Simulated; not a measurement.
# BiSe2: which structure is lowest, part 4 of 4

Aim: relax 2 candidate structures of BiSe2 by the same steps and rank them by energy.

DFT PBE, scalar-relativistic, plane waves, PAW. Earlier steps stand in the parts before.

**7. Full relaxation (candidate B)**

File input.yaml:

```yaml
crystal:
  lattice:
    - [5.0008566726, 0.0, 0.0]
    - [0.0, 5.0008566726, 0.0]
    - [0.0, 0.0, 7.199308972]
  atoms:
    - { symbol: Bi, position: [0.0, 0.0, 0.0] }
    - { symbol: Bi, position: [0.5, 0.5, 0.5] }
    - { symbol: Se, position: [0.0, 0.5, 0.203] }
    - { symbol: Se, position: [0.0, 0.5, 0.703] }
    - { symbol: Se, position: [0.5, 0.0, 0.297] }
    - { symbol: Se, position: [0.5, 0.0, 0.797] }
basis:
  ecutwfc: 420
kpoints:
  mp_grid: { grid: [8, 8, 6] }
hamiltonian:
  xc: pbe
scf:
  occupations: { method: gaussian, width: 0.1 }
output:
  forces: true
  stress: true
  eigenvalues: true
relax:
  adjacent_minimum: "off"
  f_tol: 0.01
  max_steps: 80
  cell: { stress_tol: 0.05 }
```

On the command line:

```bash
dft run input.yaml --threads 1 --pin off --max-ram 2560MiB --backend cpu --events-out ev --progress --plain --runs-dir out
```

Log:

```text
Warning: RAYON_NUM_THREADS=1 ignored (pool sized by the plan → 1); use --threads N
Engine: dft, x86_64-unknown-linux-gnu
Pseudopotentials: kind: paw
Pseudopotential: Bi, paw, valence charge 15, recommended cutoff 420 eV (normal), Bi.paw
Pseudopotential: Se, paw, valence charge 16, recommended cutoff 420 eV (normal), Se.paw
Functional definition: PBE
  parameter kappa = 0.804
  parameter beta = 0.06672455060314922
  exchange = pbe_x(kappa = kappa, mu = beta*pi^2/3)
  correlation = pbe_c(beta = beta)
Crystal: 6 atoms, lattice volume = 180.044 Å³
Basis set: ecut = 420 eV, 3533 PW (Γ), exchange–correlation on 72×72×100 points (8 copies of the dense FFT grid, shifted against one another)
Bands: 57, of which v1, the nominal top of the filled ones, is band 47 counted from 1 (46 counted from 0)
Symmetry: 16 space group operations
Space group: P42/nmc (ITA 137), of the structure as read, at distance tolerance 5.6e-5 Å
k-points: 60 of 384
Non-local potential: Bi, projectors of the file, l = 0: 2, l = 1: 2, l = 2: 2, l = 3: 2
Non-local potential: Se, projectors of the file, l = 0: 2, l = 1: 2, l = 2: 3, l = 3: 1
PAW form: soft (Blöchl's): semilocal exchange-correlation on the pseudo side does not see the compensation charge
PAW one-centre angular grid: Bi, 590 points (default); XC on 64 Gauss nodes
PAW one-centre angular grid: Se, 590 points (default); XC on 64 Gauss nodes
Initial density: superposition of atomic densities (neutral atoms: chi_scale 0, normalization atom), corrected by the library's trained network
Initial wavefunctions: pseudopotential atomic-orbital guess
Functional: x = pbe(κ = 0.804, μ = 0.2195149727645171), c = pbe(β = 0.06672455060314922)
SCF iter   1: F=—  HF=-46669.547856 eV  |F-HF|=—  |Δ(HF+E_count)|=         —  Δρ=2.62e-3  dr2=1.07e-2  ethr=1.77e-3  ⟨swp⟩=7.7  Hψ=13387  notcnv=0  defer=36
preconditioner: auto → LDOS  [metal: Δε(μ)=0.013 eV  Ē_g=9.284 eV  σ=0.100 eV  W_gap=0.08  n_scr=36 (ndim 8)  ℏωp=16.1 eV  f_vac=0.101  D(μ)=4.89/eV (n_scr^D=36)  β→1.0]
SCF iter   2: F=—  HF=-46669.545176 eV  |F-HF|=—  |Δ(HF+E_count)|=   2.68e-3  Δρ=1.02e-3  dr2=1.24e-3  ethr=1.14e-5  ⟨swp⟩=2.0  Hψ=5654  notcnv=0  defer=160
SCF iter   3: F=—  HF=-46669.544968 eV  |F-HF|=—  |Δ(HF+E_count)|=   2.08e-4  Δρ=1.36e-4  dr2=3.04e-5  ethr=1.32e-6  ⟨swp⟩=2.0  Hψ=6047  notcnv=0  defer=160
SCF iter   4: F=—  HF=-46669.544906 eV  |F-HF|=—  |Δ(HF+E_count)|=   6.16e-5  Δρ=5.32e-5  dr2=8.65e-6  ethr=3.23e-8  ⟨swp⟩=2.0  Hψ=6065  notcnv=0  defer=160
SCF iter   5: F=—  HF=-46669.544904 eV  |F-HF|=—  |Δ(HF+E_count)|=   1.80e-6  Δρ=1.79e-5  dr2=7.73e-7  ethr=9.20e-9  ⟨swp⟩=2.0  Hψ=6059  notcnv=0  defer=160
SCF iter   6: F=-46669.544904 eV  HF=-46669.544904 eV  |F-HF|=3.00e-9  |Δ(HF+E_count)|=   1.36e-7  Δρ=4.12e-6  dr2=3.46e-8  ethr=1.06e-10  ⟨swp⟩=10.9  Hψ=17057  notcnv=0
SCF 1 converged in 6 iterations: F = -46669.544904 eV  dr2 = 3.46e-8
relax step   1: F+E_penalty+E_count = -46669.54490445 eV  Δ(F+E_penalty+E_count) = +0.000e0 eV  max|allowed force component| = 4.675e-2 eV/Å  Δτ_max = 0.0000 Å  P = -0.469 GPa  Ω = 180.044 Å³  (6 SCF iters, dr2 threshold 1.00e-7 eV, accepted)
Crystal: 6 atoms, lattice volume = 177.363 Å³
Basis set: ecut = 420 eV, 3469 PW (Γ), exchange–correlation on 72×72×100 points (8 copies of the dense FFT grid, shifted against one another)
Initial density: handed on by an earlier stage of this run
Initial wavefunctions: those handed on with the density
iter 1 solved again at ethr=3.66e-6 eV; its pass at ethr=3.10e-3 eV (dr2=3.44e-3 eV) is discarded
SCF iter   1: F=—  HF=-46669.558364 eV  |F-HF|=—  |Δ(HF+E_count)|=         —  Δρ=1.53e-3  dr2=3.24e-3  ethr=3.66e-6  ⟨swp⟩=2.1  Hψ=17822  notcnv=0
preconditioner: auto → LDOS  [metal: Δε(μ)=0.007 eV  Ē_g=9.330 eV  σ=0.100 eV  W_gap=0.04  n_scr=36 (ndim 8)  ℏωp=16.3 eV  f_vac=0.096  D(μ)=5.28/eV (n_scr^D=36)  β→1.0]
SCF iter   2: F=—  HF=-46669.557808 eV  |F-HF|=—  |Δ(HF+E_count)|=   5.56e-4  Δρ=6.30e-4  dr2=7.38e-4  ethr=3.45e-6  ⟨swp⟩=2.0  Hψ=6000  notcnv=0
SCF iter   3: F=—  HF=-46669.557560 eV  |F-HF|=—  |Δ(HF+E_count)|=   2.48e-4  Δρ=1.03e-4  dr2=1.90e-5  ethr=7.85e-7  ⟨swp⟩=2.0  Hψ=4421  notcnv=0
SCF iter   4: F=—  HF=-46669.557569 eV  |F-HF|=—  |Δ(HF+E_count)|=   8.87e-6  Δρ=2.95e-5  dr2=1.93e-6  ethr=2.02e-8  ⟨swp⟩=3.0  Hψ=6201  notcnv=0
SCF iter   5: F=-46669.557569 eV  HF=-46669.557569 eV  |F-HF|=4.09e-8  |Δ(HF+E_count)|=   1.67e-7  Δρ=5.61e-6  dr2=5.35e-8  ethr=6.38e-10  ⟨swp⟩=7.5  Hψ=15322  notcnv=0
SCF 2 converged in 5 iterations: F = -46669.557569 eV  dr2 = 5.35e-8
relax step   2: F+E_penalty+E_count = -46669.55756871 eV  Δ(F+E_penalty+E_count) = -1.266e-2 eV  max|allowed force component| = 2.149e-2 eV/Å  Δτ_max = 0.0246 Å  P = +0.228 GPa  Ω = 177.363 Å³  energy of the carried Pulay correction = +3.156e-4 eV  (5 SCF iters, dr2 threshold 6.00e-7 eV, accepted)
Crystal: 6 atoms, lattice volume = 176.473 Å³
Basis set: ecut = 420 eV, 3437 PW (Γ), exchange–correlation on 72×72×100 points (8 copies of the dense FFT grid, shifted against one another)
iter 1 solved again at ethr=1.03e-5 eV; its pass at ethr=3.10e-3 eV (dr2=9.64e-3 eV) is discarded
SCF iter   1: F=—  HF=-46669.578036 eV  |F-HF|=—  |Δ(HF+E_count)|=         —  Δρ=2.78e-3  dr2=9.54e-3  ethr=1.03e-5  ⟨swp⟩=2.1  Hψ=19992  notcnv=0
preconditioner: auto → LDOS  [metal: Δε(μ)=0.009 eV  Ē_g=9.344 eV  σ=0.100 eV  W_gap=0.05  n_scr=36 (ndim 8)  ℏωp=16.3 eV  f_vac=0.095  D(μ)=6.77/eV (n_scr^D=50)  β→1.0]
SCF iter   2: F=—  HF=-46669.576725 eV  |F-HF|=—  |Δ(HF+E_count)|=   1.31e-3  Δρ=1.09e-3  dr2=2.00e-3  ethr=1.02e-5  ⟨swp⟩=2.1  Hψ=4817  notcnv=0
SCF iter   3: F=—  HF=-46669.576100 eV  |F-HF|=—  |Δ(HF+E_count)|=   6.25e-4  Δρ=1.45e-4  dr2=3.08e-5  ethr=2.13e-6  ⟨swp⟩=2.0  Hψ=4437  notcnv=0
SCF iter   4: F=—  HF=-46669.576170 eV  |F-HF|=—  |Δ(HF+E_count)|=   7.00e-5  Δρ=4.78e-5  dr2=4.75e-6  ethr=3.27e-8  ⟨swp⟩=2.1  Hψ=6146  notcnv=0
SCF iter   5: F=-46669.576170 eV  HF=-46669.576170 eV  |F-HF|=1.26e-7  |Δ(HF+E_count)|=   1.82e-8  Δρ=7.80e-6  dr2=9.00e-8  ethr=6.38e-10  ⟨swp⟩=5.9  Hψ=16707  notcnv=0
SCF 3 converged in 5 iterations: F = -46669.576170 eV  dr2 = 9.00e-8
relax step   3: F+E_penalty+E_count = -46669.57616986 eV  Δ(F+E_penalty+E_count) = -1.860e-2 eV  max|allowed force component| = 1.234e-3 eV/Å  Δτ_max = 0.0306 Å  P = +0.489 GPa  Ω = 176.473 Å³  energy of the carried Pulay correction = +4.214e-4 eV  (5 SCF iters, dr2 threshold 6.00e-7 eV, accepted)
[... from here on, the SCF cycles and remarks between the steps are left out ...]
relax step   4: F+E_penalty+E_count = -46669.60692746 eV  Δ(F+E_penalty+E_count) = -3.076e-2 eV  max|allowed force component| = 5.145e-2 eV/Å  Δτ_max = 0.0400 Å  P = +0.357 GPa  Ω = 176.907 Å³  energy of the carried Pulay correction = +3.697e-4 eV  (5 SCF iters, dr2 threshold 6.00e-7 eV, accepted)
relax step   5: F+E_penalty+E_count = -46669.61199832 eV  Δ(F+E_penalty+E_count) = -5.071e-3 eV  max|allowed force component| = 1.044e-1 eV/Å  Δτ_max = 0.0432 Å  P = -0.086 GPa  Ω = 177.429 Å³  energy of the carried Pulay correction = +3.078e-4 eV  (5 SCF iters, dr2 threshold 4.09e-7 eV, accepted)
relax step   6: F+E_penalty+E_count = -46669.62909425 eV  Δ(F+E_penalty+E_count) = -1.710e-2 eV  max|allowed force component| = 1.005e-1 eV/Å  Δτ_max = 0.0350 Å  P = -0.800 GPa  Ω = 179.183 Å³  energy of the carried Pulay correction = +1.009e-4 eV  (5 SCF iters, dr2 threshold 6.00e-7 eV, accepted)
relax step   7: F+E_penalty+E_count = -46669.67263302 eV  Δ(F+E_penalty+E_count) = -4.354e-2 eV  max|allowed force component| = 2.389e-2 eV/Å  Δτ_max = 0.1910 Å  P = -1.588 GPa  Ω = 180.407 Å³  energy of the carried Pulay correction = -4.230e-5 eV  (6 SCF iters, dr2 threshold 6.00e-7 eV, accepted)
relax step   8: F+E_penalty+E_count = -46669.68013623 eV  Δ(F+E_penalty+E_count) = -7.503e-3 eV  max|allowed force component| = 2.120e-2 eV/Å  Δτ_max = 0.0039 Å  P = -1.210 GPa  Ω = 178.856 Å³  energy of the carried Pulay correction = +1.393e-4 eV  (4 SCF iters, dr2 threshold 6.00e-7 eV, accepted)
relax step   9: F+E_penalty+E_count = -46669.69976069 eV  Δ(F+E_penalty+E_count) = -1.962e-2 eV  max|allowed force component| = 1.593e-3 eV/Å  Δτ_max = 0.0210 Å  P = +0.264 GPa  Ω = 174.349 Å³  energy of the carried Pulay correction = +6.759e-4 eV  (5 SCF iters, dr2 threshold 6.00e-7 eV, accepted)
relax step  10: F+E_penalty+E_count = -46669.70557551 eV  Δ(F+E_penalty+E_count) = -5.815e-3 eV  max|allowed force component| = 1.840e-3 eV/Å  Δτ_max = 0.0002 Å  P = +0.028 GPa  Ω = 174.863 Å³  energy of the carried Pulay correction = +6.141e-4 eV  (4 SCF iters, dr2 threshold 6.00e-7 eV, accepted)
Basis set: ecut = 420 eV, 3385 PW (Γ), exchange–correlation on 64×64×108 points (8 copies of the dense FFT grid, shifted against one another)
Initial wavefunctions: pseudopotential atomic-orbital guess (no wavefunctions were taken with the density)
iter 1 solved again at ethr=1.39e-7 eV; its pass at ethr=3.10e-3 eV (dr2=1.30e-4 eV) is discarded
SCF iter   1: F=—  HF=-46669.689098 eV  |F-HF|=—  |Δ(HF+E_count)|=         —  Δρ=6.98e-4  dr2=2.25e-5  ethr=1.39e-7  ⟨swp⟩=3.2  Hψ=23184  notcnv=0
preconditioner: auto → LDOS  [metal: Δε(μ)=0.028 eV  Ē_g=9.273 eV  σ=0.100 eV  W_gap=0.15  n_scr=38 (ndim 8)  ℏωp=16.4 eV  f_vac=0.100  D(μ)=3.07/eV (n_scr^D=16)  β→1.0]
SCF iter   2: F=—  HF=-46669.705014 eV  |F-HF|=—  |Δ(HF+E_count)|=   1.59e-2  Δρ=3.17e-5  dr2=3.34e-6  ethr=2.39e-8  ⟨swp⟩=2.3  Hψ=4947  notcnv=0
SCF iter   3: F=—  HF=-46669.705000 eV  |F-HF|=—  |Δ(HF+E_count)|=   1.38e-5  Δρ=1.26e-5  dr2=1.80e-7  ethr=3.55e-9  ⟨swp⟩=2.0  Hψ=6240  notcnv=0
SCF iter   4: F=—  HF=-46669.705002 eV  |F-HF|=—  |Δ(HF+E_count)|=   1.52e-6  Δρ=3.59e-6  dr2=2.98e-8  ethr=1.91e-10  ⟨swp⟩=2.0  Hψ=6237  notcnv=0
SCF iter   5: F=—  HF=-46669.705002 eV  |F-HF|=—  |Δ(HF+E_count)|=   1.56e-9  Δρ=2.17e-6  dr2=9.13e-9  ethr=3.17e-11  ⟨swp⟩=2.0  Hψ=6234  notcnv=0
SCF iter   6: F=—  HF=-46669.705002 eV  |F-HF|=—  |Δ(HF+E_count)|=   4.55e-9  Δρ=4.33e-7  dr2=5.24e-10  ethr=9.71e-12  ⟨swp⟩=3.0  Hψ=6443  notcnv=0
SCF iter   7: F=-46669.705002 eV  HF=-46669.705002 eV  |F-HF|=1.46e-11  |Δ(HF+E_count)|=  2.84e-10  Δρ=6.16e-8  dr2=5.95e-12  ethr=1.00e-12  ⟨swp⟩=3.6  Hψ=14731  notcnv=0
SCF 11 converged in 7 iterations: F = -46669.705002 eV  dr2 = 5.95e-12
relax step  11: F+E_penalty+E_count = -46669.70500181 eV  Δ(F+E_penalty+E_count) = +5.737e-4 eV  max|allowed force component| = 1.839e-3 eV/Å  Δτ_max = 0.0000 Å  P = +0.026 GPa  Ω = 174.863 Å³  stress off target by 3.03e-2 GPa  SCF on the basis re-selected at this cell (its energy is not comparable with the rows above)  (7 SCF iters)
basis re-selected at this cell: Δ(F+E_penalty+E_count) = +5.737e-4 eV, ΔP = -0.002 GPa vs the last step (what re-selecting the basis moved, of the pressure what is left beyond the Pulay correction that the steps carried, after the strain that the cell walked since its last selection, with what the two solves' SCF thresholds leave and, on support functions, any second-order correction that the steps lacked; it is no measure of the basis error at this ecutwfc). The dense FFT grid was sized anew with the basis: this SCF ran on 32×32×54 points, the steps before it on 36×36×50, so part of this shift can come from that change (see relax.cell in the input reference). This SCF's stress stands 3.03e-2 GPa from its target on what of the cell is left free (relax.cell.stress_tol is 5.00e-2 GPa) and its largest allowed force component is 1.84e-3 eV/Å (relax.f_tol is 1.00e-2 eV/Å): within both
SCF converged after 7 iterations
Free energy (F): -46669.705002 eV
Harris-Foulkes:  -46669.705002 eV  (|F-HF|=1.46e-11)
Internal energy: -46669.689676 eV  (E = F + TS)
E sigma→0 (E₀):  -46669.697339 eV
Entropy (-TS):   -0.015326 eV (-2.554 meV/atom)
Fermi energy:    8.112127 eV
--- Per-component energies (eV) ---
  E_band       = -1782.892892
  E_kinetic    = 1070.866623
  E_local      = -13137.434203  (includes V_loc(G=0)·N_el)
  E_nonlocal   = -1257.451747
  E_hartree    = 5959.031200
  E_xc         = -718.593554
  E_vxc        = -679.452475  (∫ρ·V_xc dr)
  E_paw        = -28970.991107  (= ΣΔE_a)
  E_vpaw       = 302.519451  (= ΣTr[D̂ρ^β])
  E_aug_tail   = -0.003233  (compensation charges beyond the density's cutoff)
  E_ewald      = -9615.113654
  E_smearing   = -0.015326  (= −TS)
  E_closure    = -0.000000  (closes the sum)
  Σ components = -46669.705002   (vs F -46669.705002, Δ=0.00e0)
--- Forces (eV/Å), atoms counted from 1 ---
  atom   1  Bi     0.00000000     0.00000000    -0.00000000
  atom   2  Bi     0.00000000     0.00000000    -0.00000000
  atom   3  Se     0.00000000     0.00000000    -0.00183886
  atom   4  Se     0.00000000     0.00000000    -0.00183886
  atom   5  Se     0.00000000     0.00000000     0.00183886
  atom   6  Se     0.00000000     0.00000000     0.00183886
  max |Σ_I F_I| component: 0.00e0 eV/Å
--- Stress (GPa, compression-positive) ---
        0.030285       0.000000       0.000000
        0.000000       0.030285       0.000000
        0.000000       0.000000       0.017182
  P = ⅓ Tr σ = 0.0259 GPa (0.259 kbar)
--- Band table (eV; the first three rows and the last of 60) ---
  k-point 0: bands = ["-39.2362", "-39.2362", "-39.2358", "-39.2358", "-39.2347", "-39.2347", "-39.2312", "-39.2312", "-39.1852", "-39.1852", "-39.1849", "-39.1849", "-39.1845", "-39.1845", "-39.1842", "-39.1842", "-39.1672", "-39.1668", "-39.1656", "-39.1652", "-14.9676", "-14.9624", "-14.9579", "-14.9575", "-14.9575", "-14.9571", "-14.9542", "-14.9541", "-14.9531", "-14.9531", "-6.0381", "-4.8696", "-3.3793", "-3.1606", "-2.9401", "-0.3933", "3.7733", "3.7733", "5.1907", "5.2269", "5.2269", "6.0879", "6.4569", "6.7041", "6.7041", "7.9843", "8.4950", "8.4950", "9.5540", "9.5732", "9.5732", "9.6631", "11.4566", "11.4566", "13.2406", "13.6104", "14.5635"]
  k-point 1: bands = ["-39.2362", "-39.2362", "-39.2358", "-39.2358", "-39.2348", "-39.2347", "-39.2312", "-39.2312", "-39.1852", "-39.1852", "-39.1849", "-39.1849", "-39.1845", "-39.1845", "-39.1842", "-39.1842", "-39.1672", "-39.1668", "-39.1656", "-39.1652", "-14.9672", "-14.9628", "-14.9579", "-14.9572", "-14.9572", "-14.9572", "-14.9542", "-14.9541", "-14.9534", "-14.9534", "-5.9879", "-5.0109", "-3.3655", "-3.1761", "-2.7270", "-0.5674", "3.8329", "3.8329", "5.0310", "5.0310", "5.3380", "6.1891", "6.4337", "6.9280", "6.9280", "7.8159", "8.4129", "8.4129", "9.4371", "9.5280", "9.6686", "9.6686", "11.3005", "11.3005", "13.5328", "13.8116", "14.6895"]
  k-point 2: bands = ["-39.2362", "-39.2362", "-39.2358", "-39.2358", "-39.2348", "-39.2347", "-39.2312", "-39.2312", "-39.1852", "-39.1852", "-39.1849", "-39.1849", "-39.1845", "-39.1845", "-39.1842", "-39.1842", "-39.1671", "-39.1669", "-39.1655", "-39.1653", "-14.9663", "-14.9637", "-14.9577", "-14.9573", "-14.9564", "-14.9564", "-14.9542", "-14.9542", "-14.9542", "-14.9541", "-5.8400", "-5.3066", "-3.3272", "-3.2180", "-2.2245", "-1.0202", "4.0090", "4.0090", "4.6537", "4.6537", "5.6934", "6.3282", "6.4781", "7.3752", "7.3752", "7.4010", "8.1792", "8.1792", "9.2217", "9.2765", "9.9512", "9.9512", "10.8938", "10.8938", "14.1464", "14.2475", "14.8789"]
  k-point 59: bands = ["-39.2354", "-39.2354", "-39.2354", "-39.2354", "-39.2335", "-39.2335", "-39.2335", "-39.2335", "-39.1851", "-39.1851", "-39.1851", "-39.1851", "-39.1843", "-39.1843", "-39.1843", "-39.1843", "-39.1662", "-39.1662", "-39.1662", "-39.1662", "-14.9605", "-14.9605", "-14.9605", "-14.9605", "-14.9599", "-14.9599", "-14.9531", "-14.9531", "-14.9518", "-14.9518", "-4.1182", "-4.1182", "-4.1182", "-4.1182", "-2.7635", "-2.7635", "3.0581", "3.0581", "4.9636", "4.9636", "4.9636", "4.9636", "5.7933", "5.7933", "8.9482", "8.9482", "8.9678", "8.9678", "10.2748", "10.2748", "11.4211", "11.4211", "11.4211", "11.4211", "15.0213", "15.0213", "16.8351"]
--- Relaxed structure (10 steps of the walk, 10 accepted, 1 SCFs on fresh bases) ---
  F+E_penalty+E_count = -46669.70500181 eV   max|allowed force component| = 1.839e-3 eV/Å   (the final SCF, on the basis selected at the relaxed cell)
  cell:  # Å, volume = 174.8632 Å³
    - [4.753604905242199, -2.046788320146256e-33, 0.0]
    - [-2.046788320146256e-33, 4.753604905242199, 0.0]
    - [0.0, 0.0, 7.738417195890475]
  atoms:
    - { symbol: Bi, position: [4.0116667138159287e-35, 1.5043750176809735e-35, -5.350318903877254e-35] }
    - { symbol: Bi, position: [0.5, 0.5, 0.5] }
    - { symbol: Se, position: [-9.70823344743455e-35, 0.5, 0.2501960434345343] }
    - { symbol: Se, position: [3.2895667053290655e-35, 0.5, 0.7501960434345343] }
    - { symbol: Se, position: [0.5, 1.7450750205099323e-35, 0.24980395656546578] }
    - { symbol: Se, position: [0.5, 5.415750063651511e-36, 0.7498039565654661] }
```

It took 11 min on 1 thread of Intel Xeon Platinum 8259CL at 2.50GHz (Skylake/Cascade Lake), shared host; peak memory 0.78 GiB.

Step by step:

| step | E - E(step 1) (eV/cell) | largest force component (eV/Å) | pressure (GPa) | volume (Å³) |
| --- | --- | --- | --- | --- |
| 1 | 0.0000 | 0.0467 | -0.47 | 180.04 |
| 2 | -0.0127 | 0.0215 | 0.23 | 177.36 |
| 3 | -0.0313 | 0.0012 | 0.49 | 176.47 |
| 4 | -0.0620 | 0.0515 | 0.36 | 176.91 |
| 5 | -0.0671 | 0.1044 | -0.09 | 177.43 |
| 6 | -0.0842 | 0.1005 | -0.80 | 179.18 |
| 7 | -0.1277 | 0.0239 | -1.59 | 180.41 |
| 8 | -0.1352 | 0.0212 | -1.21 | 178.86 |
| 9 | -0.1549 | 0.0016 | 0.26 | 174.35 |
| 10 | -0.1607 | 0.0018 | 0.03 | 174.86 |
| 11 | -0.1601 | 0.0018 | 0.03 | 174.86 |

Step 1 is the start. Step 11 repeats the geometry before it on a plane-wave basis chosen anew for that cell, so its energy need not be comparable with the rows above.

|  | before | after | change |
| --- | --- | --- | --- |
| a (Å) | 5.001 | 4.754 | -4.9 % |
| b (Å) | 5.001 | 4.754 | -4.9 % |
| c (Å) | 7.199 | 7.738 | +7.5 % |
| volume (Å³/atom) | 30.01 | 29.14 | -2.9 % |
| shortest distance (Å) | 2.896 | 3.064 | +5.8 % |
| space group (0.01 Å) | P4_2/nmc | I4/mmm | changed |

The run keeps the 16 symmetry operations of the start, so it could not have lowered the symmetry.

**8. Results**

This closing draws on all 4 parts. Changes of volume or cell count from the first structure of part 1.

Formation energies count from the elements, computed with the same settings in runs not shown here.

```
candidate                                         start  space group at the end  atoms  volume (Å³/atom)  energy above the lowest (meV/atom)  gap on the mesh (eV)  formation energy (eV/atom)
        B  tetragonal zirconia type (P4_2/nmc, No. 137)                  I4/mmm      6             29.14                                 0.0                  0.00                      -0.047
        A           MoSi2 (C11b) type (I4/mmm, No. 139)                  I4/mmm      3             25.54                               103.0                  0.00                      +0.056
```

What this shows: The lowest is B, in I4/mmm; A follows 103 meV/atom higher. The ranking holds among these candidates alone. Candidate B ended in another space group than at the start: P4_2/nmc to I4/mmm. With -0.05 eV/atom the lowest lies under the elements, which doesn't yet make it stable against other compounds of them. The runs treat Bi without spin-orbit coupling. The final runs have no spin polarisation, so no magnetic state was tried and one may lie lower.
